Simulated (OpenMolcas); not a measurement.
# Cr⁴⁺ with 6 ligands (water): CASSCF and CASPT2 levels and susceptibility

Which state of Cr⁴⁺ lies lowest among these ligands, how large is the field, and what χT follows?

The numbers are computed with OpenMolcas 26.06 (state-averaged CASSCF and CASPT2, spin-orbit coupling by RASSI with atomic mean-field integrals), except any that are marked as measured or tabulated.

### 1 Starting point

| Quantity | Value |
| --- | --- |
| Species | Cr⁴⁺ (chromium, Z = 24, 20 electrons) |
| Basis | ANO-RCC-VDZP [5s4p2d1f], 178 functions with the ligands |
| Scalar Hamiltonian | DKH2, point nucleus |
| Inactive shells | 1s 2s 2p 3s 3p of the metal, and all ligand shells |
| Active space | 2 electrons in 5 orbitals (3d) |
| Some configurations of this space | 3d2 |
| Orbitals | optimised for each spin and parity, averaged over all roots |

The outer shells:

3d2
```
3d [↑ ][↑ ][  ][  ][  ]
```

Cr⁴⁺ is taken with 6 ligands (water) in octahedron coordination (Th) at 1.88 Å. Ligand basis ANO-RCC-VDZP. The distances are assumed, not relaxed.

```xyz
19

Cr    0.0000    0.0000    0.0000
O     1.8800    0.0000    0.0000
H     2.4570    0.7797    0.0000
H     2.4570   -0.7797    0.0000
O     0.0000    1.8800    0.0000
H     0.0000    2.4570    0.7797
H     0.0000    2.4570   -0.7797
O    -1.8800    0.0000    0.0000
H    -2.4570    0.7797    0.0000
H    -2.4570   -0.7797    0.0000
O     0.0000   -1.8800    0.0000
H     0.0000   -2.4570    0.7797
H     0.0000   -2.4570   -0.7797
O     0.0000    0.0000    1.8800
H     0.7797    0.0000    2.4570
H    -0.7797    0.0000    2.4570
O     0.0000    0.0000   -1.8800
H     0.7797    0.0000   -2.4570
H    -0.7797    0.0000   -2.4570
```

The work runs as a chain of OpenMolcas steps in one folder; each step below is one input file. Labels, J, g values, rates, χT and fits are worked out afterwards by a script from the matrices that RASSI stores.

### 2 GATEWAY and SEWARD: basis and integrals

Contents of a.inp:

```
&GATEWAY
Coord
19

Cr 0.0 0.0 0.0
O 1.880000 0.000000 0.000000
H 2.456978 0.779741 0.000000
H 2.456978 -0.779741 0.000000
O 0.000000 1.880000 0.000000
H 0.000000 2.456978 0.779741
H 0.000000 2.456978 -0.779741
O -1.880000 0.000000 0.000000
H -2.456978 0.779741 0.000000
H -2.456978 -0.779741 0.000000
O 0.000000 -1.880000 0.000000
H 0.000000 -2.456978 0.779741
H 0.000000 -2.456978 -0.779741
O 0.000000 0.000000 1.880000
H 0.779741 0.000000 2.456978
H -0.779741 0.000000 2.456978
O 0.000000 0.000000 -1.880000
H 0.779741 0.000000 -2.456978
H -0.779741 0.000000 -2.456978
Basis=Cr.ANO-RCC-VDZP,H.ANO-RCC-VDZP,O.ANO-RCC-VDZP
Group=XYZ
NoMove
AngMom=0.0 0.0 0.0
AMFI
RICD
&SEWARD
```

On the command line:

```bash
$ OMP_NUM_THREADS=1 MOLCAS_MEM=2457 MOLCAS_PROJECT=a pymolcas a.inp > a.log
```

The log of the run:

```text
Basis set label: CR.ANO-RCC...5S4P2D1F.

      Electronic valence basis set:
      ------------------
      Associated Effective Charge  24.000000 au
      Associated Actual Charge     24.000000 au
      Nuclear Model: Point charge

      Shell  nPrim  nBasis  Cartesian Spherical Contaminant
         s      21       5        X
         p      15       4        X
         d      10       2                 X
         f       6       1                 X
                  Relativistic Douglas-Kroll-Hess integrals:
                    - DKH order of Hamiltonian: 2
                    - DKH order of Properties : 0
                  Atomic mean-field integrals
```

### 3 Reference wave functions, triplets of even parity, 10 roots

Contents of a.inp:

```
&RASSCF
FileOrb=start.orb
Symmetry=1
Spin=3
nActEl=2 0 0
Inactive=18 21
Ras2=5 0
CIRoot=10 10 1
SDav=10
CIMx=300
Iter=150 100
PrWF=0.3
OrbListing=Nothing
MaxOrb=0
LevShft=1.0
>>> COPY $Project.JobIph JOB001
```

start.orb holds start orbitals that the driver prepared beforehand, or those of the step before.

The log of the run (excerpt; [...] marks lines left out):

```text
[...]
      Number of active orbitals                  5
[...]
      Spin quantum number                      1.0
[...]
      Active orbitals                            5   0
[...]
      Number of CSFs                            10
      Number of root(s) required                10
[...]
      Convergence after 15 iterations
[...]
      Natural orbitals and occupation numbers for root  1
      sym 1:   0.030628   0.969372   0.030628   0.969372  -0.000000
      Natural orbitals and occupation numbers for root  2
      sym 1:   0.969347   0.969347  -0.000000   0.030653   0.030653
      Natural orbitals and occupation numbers for root  3
      sym 1:   0.966230  -0.000000   0.033770   0.033770   0.966230
::    RASSCF root number  1 Total energy:  -1504.35264525
::    RASSCF root number  2 Total energy:  -1504.35264525
::    RASSCF root number  3 Total energy:  -1504.35264525
[...]
::    RASSCF root number  7 Total energy:  -1504.19996036
::    RASSCF root number  8 Total energy:  -1504.19996036
::    RASSCF root number  9 Total energy:  -1504.19996036
::    RASSCF root number 10 Total energy:  -1504.15958354
```

### 4 CASSCF: singlets of even parity, 15 roots

Contents of a.inp:

```
&RASSCF
FileOrb=start.orb
Symmetry=1
Spin=1
nActEl=2 0 0
Inactive=18 21
Ras2=5 0
CIRoot=15 15 1
SDav=15
CIMx=300
Iter=150 100
PrWF=0.3
OrbListing=Nothing
MaxOrb=0
LevShft=1.0
>>> COPY $Project.JobIph JOB002
```

The log of the run (excerpt; [...] marks lines left out):

```text
[...]
      Number of active orbitals                  5
[...]
      Spin quantum number                      0.0
[...]
      Active orbitals                            5   0
[...]
      Number of CSFs                            15
      Number of root(s) required                15
[...]
      Convergence after 12 iterations
[...]
      Natural orbitals and occupation numbers for root  1
      sym 1:   0.030716   0.020465   0.000000   0.943290   1.005529
      Natural orbitals and occupation numbers for root  2
      sym 1:   0.000008   1.076100   0.872289   0.041896   0.009707
      Natural orbitals and occupation numbers for root  3
      sym 1:   1.123606   0.000019   0.006602   0.060516   0.809257
::    RASSCF root number  1 Total energy:  -1504.28583206
::    RASSCF root number  2 Total energy:  -1504.28583206
::    RASSCF root number  3 Total energy:  -1504.28583206
[...]
::    RASSCF root number 12 Total energy:  -1504.17260232
::    RASSCF root number 13 Total energy:  -1504.08970804
::    RASSCF root number 14 Total energy:  -1504.08970804
::    RASSCF root number 15 Total energy:  -1504.00243408
```

### 5 State interaction with spin-orbit coupling

Contents of a.inp:

```
&RASSI
NrOfJobIphs=2 10 15
1 2 3 4 5 6 7 8 9 10
1 2 3 4 5 6 7 8 9 10 11 12 13 14 15
IphNames
JOB001
JOB002
EJob
SpinOrbit
DIPRint=1.0
SOCoupling=1000.0
Subsets=2
Property=9
'ANGMOM' 1 'ANGMOM' 2 'ANGMOM' 3 'MLTPL  1' 1 'MLTPL  1' 2 'MLTPL  1' 3
'AMFI' 1 'AMFI' 2 'AMFI' 3
SOProperty=3
'ANGMOM' 1 'ANGMOM' 2 'ANGMOM' 3
```

The log of the run (excerpt; [...] marks lines left out):

```text
SPIN-FREE ENERGIES:
  (Shifted by EMIN (a.u.) =      -1504.3526452506)
 SF State       Relative EMIN(au)   Rel lowest level(eV)    D:o, cm**(-1)
     1             0.0000000000        0.0000000000              0.0000
     2             0.0000000000        0.0000000000              0.0000
     3             0.0000000000        0.0000000000              0.0000
    11             0.0668131912        1.8180795512          14663.8005
    12             0.0668131912        1.8180795512          14663.8005
    13             0.0668131912        1.8180795512          14663.8005
    14             0.0695489877        1.8925243681          15264.2384
    15             0.0695489877        1.8925243681          15264.2384
     4             0.0921530434        2.5076120579          20225.2552
     5             0.0921530434        2.5076120579          20225.2552
[...]
Eigenvalues of complex Hamiltonian:
   -----------------------------------
  (Shifted by EMIN (a.u.) =      -1504.3526452506)
 SO State       Relative EMIN(au)   Rel lowest level(eV)    D:o, cm**(-1)
     1            -0.0009187143        0.0000000000              0.0000
     2            -0.0009187143        0.0000000000              0.0000
     3            -0.0008892552        0.0008016237              6.4655
     4            -0.0008892552        0.0008016237              6.4655
     5            -0.0008892552        0.0008016237              6.4655
     6             0.0008283517        0.0475400870            383.4367
     7             0.0008283517        0.0475400870            383.4367
     8             0.0008283517        0.0475400870            383.4367
     9             0.0016791516        0.0706915315            570.1657
    10             0.0667120299        1.8403263018          14843.2326
    11             0.0667120299        1.8403263018          14843.2326
[...]
```

These steps: 25 s of run time, 1 thread of Arm Neoverse V2, shared host.

Spin-free states, with their symmetry labels:

```tsv
state	degeneracy	E (cm-1)
3T1	3	0
1T2	3	14664
1E	2	15264
3T2	3	20225
1A1	1	31610
3T1	3	33510
1T2	3	35774
1T1	3	39515
3A2	1	42372
1E	2	57708
1A1	1	76862
```

With spin-orbit coupling:

```json
{"E (cm-1)": "0.0", "Degeneracy": "2", "Label": "E", "2S+1": "3"}
{"E (cm-1)": "6.5", "Degeneracy": "3", "Label": "T2", "2S+1": "3"}
{"E (cm-1)": "383.4", "Degeneracy": "3", "Label": "T1", "2S+1": "3"}
{"E (cm-1)": "570.2", "Degeneracy": "1", "Label": "A1", "2S+1": "3"}
{"E (cm-1)": "14843", "Degeneracy": "3", "Label": "T2", "2S+1": "1"}
{"E (cm-1)": "15463", "Degeneracy": "2", "Label": "E", "2S+1": "1"}
{"E (cm-1)": "20284", "Degeneracy": "1", "Label": "A2", "2S+1": "3"}
{"E (cm-1)": "20372", "Degeneracy": "3", "Label": "T2", "2S+1": "3"}
{"E (cm-1)": "20500", "Degeneracy": "3", "Label": "T1", "2S+1": "3"}
{"E (cm-1)": "20504", "Degeneracy": "2", "Label": "E", "2S+1": "3"}
{"E (cm-1)": "31768", "Degeneracy": "1", "Label": "A1", "2S+1": "1"}
{"E (cm-1)": "33522", "Degeneracy": "1", "Label": "A1", "2S+1": "3"}
{"E (cm-1)": "33597", "Degeneracy": "3", "Label": "T1", "2S+1": "3"}
{"E (cm-1)": "33814", "Degeneracy": "3", "Label": "T2", "2S+1": "3"}
{"E (cm-1)": "33832", "Degeneracy": "2", "Label": "E", "2S+1": "3"}
{"E (cm-1)": "35984", "Degeneracy": "3", "Label": "T2", "2S+1": "1"}
{"E (cm-1)": "39720", "Degeneracy": "3", "Label": "T1", "2S+1": "1"}
{"E (cm-1)": "42592", "Degeneracy": "3", "Label": "T2", "2S+1": "3"}
{"E (cm-1)": "57917", "Degeneracy": "2", "Label": "E", "2S+1": "1"}
{"E (cm-1)": "77072", "Degeneracy": "1", "Label": "A1", "2S+1": "1"}
```

Powder χT (cm³ K/mol): 0.05 at 2 K, 0.11 at 5 K, 0.14 at 10 K, 0.17 at 20 K, 0.24 at 50 K, 0.35 at 100 K, 0.46 at 150 K, 0.57 at 200 K, 0.66 at 250 K, 0.73 at 300 K.

A ligand-field fit to the states below 45000 cm-1 gives 10Dq = 21602 cm-1, B = 1014 cm-1 and C = 3782 cm-1 (C/B = 3.73), with a deviation of 374 cm-1.

The orbitals of the open shell are 81 to 92 % metal; the Mulliken charge of the metal is +2.52 e.

### 6 CASPT2: IPEA 0.25, imaginary shift 0.1 (closed shells correlated: 3s 3p of the metal, with ligand shells; the Frozen line counts the rest)

Contents of a.inp:

```
>>> COPY JOB001 $Project.JobIph
&CASPT2
Multistate=10 1 2 3 4 5 6 7 8 9 10
NoMult
Frozen=5 6
IPEA=0.25
Imaginary=0.1
MaxIter=60
WThr=0.0 0.3 0.05
PrWF=0.5
NoMix
>>> COPY JOB002 $Project.JobIph
&CASPT2
Multistate=15 1 2 3 4 5 6 7 8 9 10 11 12 13 14 15
NoMult
Frozen=5 6
IPEA=0.25
Imaginary=0.1
MaxIter=60
WThr=0.0 0.3 0.05
PrWF=0.5
NoMix
```

The log of the run (excerpt; [...] marks lines left out):

```text
[...]
      Active orbitals                            5   0
[...]
      E2 (Variational):          -1.7034346883
      Total energy:           -1506.0560799389
[...]
::    CASPT2 Root  1     Total energy:  -1506.05607994
::    CASPT2 Root  2     Total energy:  -1506.05579652
[...]
::    CASPT2 Root 12     Total energy:  -1505.88115131
::    CASPT2 Root 13     Total energy:  -1505.78574528
::    CASPT2 Root 14     Total energy:  -1505.78570727
::    CASPT2 Root 15     Total energy:  -1505.72458337
```

Time for this run: 2.2 min (1 thread of Arm Neoverse V2, shared host).

SS-CASPT2: lowest energy less the reference's lowest, -1.7033 hartree; reference weights 0.680 to 0.696.

States without spin-orbit coupling:

```tsv
state	degeneracy	E (cm-1)
3T1	3	0
1T2	3	10234
1E	2	10430
1A1	1	23750
3T2	3	23950
3T1	3	33596
1T2	3	33735
1T1	3	37819
3A2	1	49346
1E	2	59302
1A1	1	72722
```

With spin-orbit coupling:

```csv
E (cm-1),Degeneracy,Label,2S+1
0,2,E,3
6,3,T2,3
380,3,T1,3
570,1,A1,3
10430,3,T2,1
10630,2,E,1
23950,1,A1,1
24010,1,A2,3
24090,3,T2,3
24220,3,T1,3
24230,2,E,3
33570,1,A1,3
33680,3,T1,3
33730,3,T2,3
33920,2,E,3
34120,3,T2,1
38030,3,T1,1
49560,3,T2,3
59510,2,E,1
72930,1,A1,1
```

Powder χT (cm³ K/mol): 0.06 at 2 K, 0.11 at 5 K, 0.14 at 10 K, 0.17 at 20 K, 0.24 at 50 K, 0.35 at 100 K, 0.46 at 150 K, 0.57 at 200 K, 0.66 at 250 K, 0.73 at 300 K.

A ligand-field fit to the states below 45000 cm-1 gives 10Dq = 24639 cm-1, B = 798 cm-1 and C = 2345 cm-1 (C/B = 2.94), with a deviation of 513 cm-1.

### 7 The methods side by side

A. CASSCF
B. SS-CASPT2, IPEA 0.25, imaginary shift 0.1 (closed shells correlated: 3s 3p of the metal, with ligand shells; the Frozen line counts the rest)

```tsv
method	ground state	first state of that spin (cm-1)	first gap with spin-orbit (cm-1)	χT at 300 K
A	3T1	3T2 20230	6.5	0.73
B	3T1	3T2 23950	6.3	0.73
```

### 8 Outcome

| quantity | value |
| --- | --- |
| method | SS-CASPT2, IPEA 0.25, imaginary shift 0.1 (closed shells correlated: 3s 3p of the metal, with ligand shells; the Frozen line counts the rest) |
| spin-free ground state | 3T1, 3-fold in its orbital part |
| first state of the same spin within the active space | 3T2 at 24000 cm⁻¹ |
| lowest level | 2-fold E, g = 0.00, 0.00, 0.00 |
| next level | 6.3 cm⁻¹ |
| χT at 300 K | 0.73 cm³ K/mol |
| effective moment at 300 K | 2.42 μB |

Cost by method:

```tsv
method	time of its own steps	time with the reference
A. CASSCF	25 s	25 s
B. SS-CASPT2, IPEA 0.25, imaginary shift 0.1, +3s 3p	2.2 min	2.7 min
```

Times are of one thread on a shared host.

In words: The spin-free ground state (3T1) is 3-fold and keeps the highest spin of the shell. χT at 300 K is 0.73, against 1.00 cm³ K/mol for the spin alone, so spin-orbit coupling lowers it. A ligand-field fit to the states below 45000 cm-1 gives 10Dq = 24639 cm-1, B = 798 cm-1 and C = 2345 cm-1 (C/B = 2.94), with a deviation of 513 cm-1. CASPT2 does not keep the components of a term degenerate, and the means are used. The bonds are covalent and no ligand orbital is active, so the numbers are rough.
